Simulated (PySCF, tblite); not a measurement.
# C₅H₄BrO radical: geometry, infrared bands and EPR parameters

What infrared bands and EPR parameters should C₅H₄BrO radical (`[CH2]c1ccc(Br)o1`) show?

The runs use tblite 0.8.0 and PySCF 2.14.0, with density-fitted response routines of our own; the level of theory stands in each step. All values are computed, except where a source is named. Atoms count from 0, in the outputs and in this text.

### Step 1. The molecule as given

11 atoms, charge 0, multiplicity 2; geometry from: force field or distance geometry start.

Bonds of the start (Å): C0–C1 1.46, C1–C2 1.39, C2–C3 1.39, C3–C4 1.37, C4–Br5 1.93, C4–O6 1.31, O6–C1 1.33, C0–H7 1.08, C0–H8 1.08, C2–H9 1.07, C3–H10 1.10.

### Step 2. Relaxing the molecule with GFN2-xTB

Job settings and geometry (Å):

```
{"job": {"kind": "relax", "xc": "GFN2-xTB", "basis": "xTB"}, "charge": 0, "multiplicity": 2}
C      2.136500     0.141400     0.188600
C      0.676000     0.134300     0.095500
C     -0.105200    -0.983500    -0.171000
C     -1.428500    -0.563700    -0.170000
C     -1.386100     0.776100     0.134000
Br    -2.941200     1.909100     0.276500
O     -0.140800     1.165900     0.274100
H      2.694100    -0.484800    -0.486900
H      2.606900     1.053900     0.534700
H      0.223500    -1.982000    -0.362700
H     -2.329900    -1.163900    -0.338800
```

Launch:

```
$ OMP_NUM_THREADS=1 python probes_run.py task.json out
```

One launch serves the whole session: the jobs run in the order shown.

What it wrote:

```text
step      E/eV     max force
  0    -566.17289    3.522
  1    -566.43236    1.026
  2    -566.48229    0.837
  3    -566.57546    0.583
  4    -566.60664    0.446
  5    -566.62520    0.391
  6    -566.64240    0.421
  7    -566.66459    0.389
  8    -566.67646    0.337
  9    -566.68633    0.297
 10    -566.69801    0.381
 11    -566.71215    0.368
 12    -566.72310    0.285
 13    -566.72858    0.194
 14    -566.73123    0.138
 15    -566.73375    0.196
 16    -566.73671    0.186
 17    -566.73918    0.158
 18    -566.74047    0.092
 19    -566.74110    0.070
 20    -566.74161    0.062
 21    -566.74214    0.073
 22    -566.74265    0.079
 23    -566.74307    0.070
 24    -566.74337    0.041
 25    -566.74355    0.029
 26    -566.74364    0.022
 27    -566.74371    0.023
 28    -566.74379    0.026
 29    -566.74387    0.029
 30    -566.74393    0.024
 31    -566.74399    0.027
 32    -566.74403    0.023
 33    -566.74406    0.015
 34    -566.74408    0.014
 35    -566.74410    0.011
 36    -566.74411    0.010
```

Relaxation path: (not every step is listed)

```csv
step,energy from step 0 (eV),largest force (eV/Å)
0,0.0000,3.5223
1,-0.2595,1.0263
2,-0.3094,0.8375
3,-0.4026,0.5829
4,-0.4337,0.4456
5,-0.4523,0.3906
6,-0.4695,0.4205
7,-0.4917,0.3892
8,-0.5036,0.3366
10,-0.5251,0.3809
12,-0.5502,0.2851
14,-0.5583,0.1381
16,-0.5638,0.1857
18,-0.5676,0.0922
20,-0.5687,0.0619
22,-0.5698,0.0786
24,-0.5705,0.0411
26,-0.5707,0.0224
28,-0.5709,0.0264
30,-0.5710,0.0237
31,-0.5711,0.0266
32,-0.5711,0.0233
33,-0.5712,0.0154
34,-0.5712,0.0139
35,-0.5712,0.0112
36,-0.5712,0.0099
```

Distances of close pairs at the start and the end, largest changes first:

```csv
bond,before (Å),after (Å),change (Å)
C0–C1,1.463,1.360,-0.103
C4–Br5,1.929,1.857,-0.072
C1–O6,1.328,1.376,+0.048
C4–O6,1.312,1.344,+0.032
C1–C2,1.390,1.417,+0.027
C3–H10,1.096,1.071,-0.025
C0–H8,1.083,1.072,-0.011
C0–H7,1.077,1.071,-0.005
```

The final coordinates are the input of the step that follows.

### Step 3. Vibrational analysis with GFN2-xTB

Job settings and geometry (Å):

```
{"job": {"kind": "ir", "xc": "GFN2-xTB", "basis": "xTB"}, "charge": 0, "multiplicity": 2}
C      2.047943     0.239075     0.103994
C      0.695722     0.103407     0.040603
C     -0.114446    -1.021081    -0.252515
C     -1.438958    -0.600121    -0.182961
C     -1.390673     0.735794     0.144207
Br    -2.761368     1.960862     0.407272
O     -0.129073     1.178331     0.282518
H      2.682313    -0.603505    -0.084706
H      2.494205     1.184437     0.343238
H      0.248385    -2.000905    -0.482797
H     -2.328626    -1.173623    -0.344815
```

What it wrote:

```text
mode    cm-1     km/mol
  1     139.4      0.06
  2     184.2      0.35
  3     260.9      1.86
  4     336.5      2.48
  5     367.3      2.33
  6     509.1      1.21
  7     574.8      1.72
  8     627.5      2.08
  9     687.0      0.42
 10     732.6     58.04
 11     751.2      4.30
 12     833.9      5.50
 13     883.0      9.29
 14     918.1      7.89
 15     951.7     11.84
 16    1037.0     23.03
 17    1129.1      5.92
 18    1180.8     25.59
 19    1274.6     37.52
 20    1366.2     18.39
 21    1373.6      0.93
 22    1454.1     30.27
 23    1539.8      9.85
 24    3149.3      0.31
 25    3184.1      7.65
 26    3194.3      1.84
 27    3196.6     11.36
```

Which atoms move in the most intense modes:

```csv
cm⁻¹,km/mol,atoms
733,58.0,"H8 37 %, H7 31 %, C0 22 %"
952,11.8,"O6 33 %, C2 30 %, H9 11 %"
1037,23.0,"H10 51 %, H9 31 %"
1181,25.6,"C4 35 %, O6 22 %, H10 15 %, C1 15 %"
1275,37.5,"C1 35 %, C2 20 %, H7 15 %, C4 11 %"
1366,18.4,"H8 21 %, C3 20 %, C2 20 %, H7 19 %"
1454,30.3,"C4 44 %, C3 32 %, C2 12 %"
3197,11.4,"H9 38 %, H7 26 %, H8 17 %, H10 11 %"
```

### Step 4. g tensor and hyperfine couplings: B3LYP/def2-TZVP-core+pcH-1

Settings changed since step 3:

```diff
@@ -1,2 +1,2 @@
-{"job": {"kind": "ir", "xc": "GFN2-xTB", "basis": "xTB"}, "charge": 0, "multiplicity": 2}
+{"job": {"kind": "epr", "basis": "pcH-1"}, "charge": 0, "multiplicity": 2}
 C      2.047943     0.239075     0.103994
```

Method: UKS B3LYP, def2-TZVP-core on Br, pcH-1 on C H O, non-relativistic, mean-field spin-orbit, GIAO.

What it wrote:

```text
UKS, coarse grid
  cycle   1  E = -2842.19508550  |g| = 1.62e+00
  cycle   2  E = -2842.06590876  |g| = 9.01e-01
  cycle   3  E = -2842.11394588  |g| = 6.58e-01
  cycle   4  E = -2842.29695074  |g| = 1.84e-01
  cycle   5  E = -2842.31099739  |g| = 4.73e-02
  cycle   6  E = -2842.31191062  |g| = 2.43e-02
  cycle   7  E = -2842.31216525  |g| = 8.43e-03
  cycle   8  E = -2842.31222525  |g| = 4.01e-03
  cycle   9  E = -2842.31224747  |g| = 2.35e-03
  cycle  10  E = -2842.31225008  |g| = 6.33e-04
UKS, final grid
  cycle   1  E = -2842.31225269  |g| = 7.97e-04
  cycle   2  E = -2842.31225209  |g| = 1.39e-03
  cycle   3  E = -2842.31225300  |g| = 1.35e-04
  cycle   4  E = -2842.31225301  |g| = 6.09e-05
  cycle   5  E = -2842.31225302  |g| = 3.05e-05
  cycle   6  E = -2842.31225302  |g| = 1.57e-05
E = -2842.31225302 Eh   <S^2> = 0.7771 (exact 0.7500)
g shifts (ppm)      1          2          3
  rmc          -165       -165       -165
  gc              0         33         43
  oz_so       -1907       1824       6062
  total       -2072       1692       5940
hyperfine (MHz)  atom isotope    a_iso     a_fc   dipolar eigenvalues
    0   13C      48.17      48.34    -47.56    -46.59     94.15
    1   13C     -42.18     -42.17    -24.07      9.66     14.41
    2   13C      35.25      35.40    -31.52    -31.21     62.73
    3   13C     -26.40     -26.35    -15.01      7.15      7.86
    4   13C      42.61      41.53    -32.60    -30.35     62.94
    5  79Br       2.69       7.14    -53.61    -22.08     75.69
    6   17O      -4.69      -4.48    -14.84      6.36      8.48
    7    1H     -37.23     -37.22    -21.48     -0.82     22.30
    8    1H     -38.12     -38.11    -22.39     -0.37     22.76
    9    1H     -26.58     -26.56    -14.11     -1.15     15.26
   10    1H       5.71       5.70     -2.92      0.15      2.77
```

It took 2.1 min on 1 thread of Arm Neoverse V2, shared host; peak memory 1.1 GiB.

Principal g values 2.00025, 2.00401, 2.00826; g(iso) = 2.00417, against 2.00232 for a free electron.

Mean a(iso) over the nuclei that a row names, and the largest dipolar term of the row (other rows stand at the frozen geometry):

```csv
nuclei,isotope,a(iso) (MHz),"a(iso) (G, at g = 2.0023)",largest dipolar term (MHz)
C0,13C,48.2,17.2,94.2
C4,13C,42.6,15.2,62.9
C1,13C,-42.2,-15.0,-24.1
"H7, H8",1H,-37.7,-13.4,22.8
C2,13C,35.2,12.6,62.7
H9,1H,-26.6,-9.5,15.3
C3,13C,-26.4,-9.4,-15.0
H10,1H,5.7,2.0,-2.9
O6,17O,-4.7,-1.7,-14.8
Br5,79Br,2.7,1.0,75.7
```

Mulliken spin populations:

```csv
atom,value (e)
C0,0.63
C1,-0.20
C2,0.39
C3,-0.14
C4,0.33
Br5,0.02
O6,0.03
H7,-0.03
H8,-0.03
H9,-0.02
H10,0.00
```

In first order the couplings over 0.8 MHz of 1H, 79Br give 44 distinct lines over 41.3 G, if the averaged nuclei exchange fast.

Orbitals, density, ELF and potential are computed afterwards from the orbital file.

ELF in a plane through or near 11 of the atoms.

Ten even steps from ' ' (0.00) to '@' (1.00):
```
                                                        
                                                        
                                  ..--++++==::          
                                  ::**%%%%##++::        
            ..--==..      ::::    ::##%%%%##**==..      
          ++@@@@@@##    --##%%++....**--**++::**==::    
          ##@@@@@@@@..  ==%%%%##--::**..##**::%%**==    
          ++@@@@@@%%::  --**######==%%**..::**%%##++..  
          ..++**--::%%++==%%####==%%..**++**%%%%**--    
        ..==##%%::::@@--@@--::..++++**--  ..--==--..    
        ++@@@@@@@@++**--::%%==::++**##--                
        ##@@@@@@@@--..++%%**--%%++##==##**::            
        --@@@@@@**    ==**::::%%##++@@@@@@@@==          
          ::++--    ::%%@@@@##==--++@@@@@@@@**          
                    ##@@@@@@@@::  ..##@@@@@@::          
                    **@@@@@@%%..      ::::              
                    ..**%%%%--                          
                                                        
                                                        
                                                        
```
The map spans 11.0 Å across and 9.3 Å up, centred on the molecule. Atoms in the plane (x, y in Å): C0 (-2.0, 0.4), C1 (-0.7, 0.2), C2 (0.0, -1.1), C3 (1.4, -0.7), C4 (1.4, 0.7), Br5 (2.9, 1.8), O6 (0.2, 1.2), H7 (-2.7, -0.4), H8 (-2.4, 1.4), H9 (-0.4, -2.0), H10 (2.2, -1.4).

On the surface of density 0.002 e/bohr³ the electrostatic potential runs from -0.86 V near O6 to 1.20 V near H10.

The spin density lies nearest to C0 29 %; C2, C4 about 19 % each; C1 7 % (beta excess).

### Step 5. Summary of results

| quantity | value |
| --- | --- |
| strongest single infrared mode (GFN2-xTB) | 733 cm⁻¹, 58 km/mol |
| zero-point energy (GFN2-xTB) | 45.5 kcal/mol |
| g(iso) (B3LYP) | 2.00417 |
| ⟨S²⟩ | 0.777 (exact 0.75) |
| largest a(iso) (averaged by class) | 13C on C0, 48.2 MHz |
| surface potential, least and greatest | -0.86 V and 1.20 V |

In words: Relaxing lowered the energy by 0.571 eV in 36 steps; the close pair that moved most is C0–C1, from 1.463 to 1.360 Å. No mode is imaginary among the 27: a minimum at this level. The strongest single mode, at 733 cm⁻¹, is spread over several atoms, H8, H7, C0 among them. GFN2-xTB is a fitted tight-binding method: band positions and strengths are rough. Its intensities can rank the bands wrongly. The largest share of the spin, 0.63 e, sits on C0. The isotropic g lies 1.9 ppt above the free-electron value. The hyperfine terms hold no scalar relativity, which the heavier nuclei need.
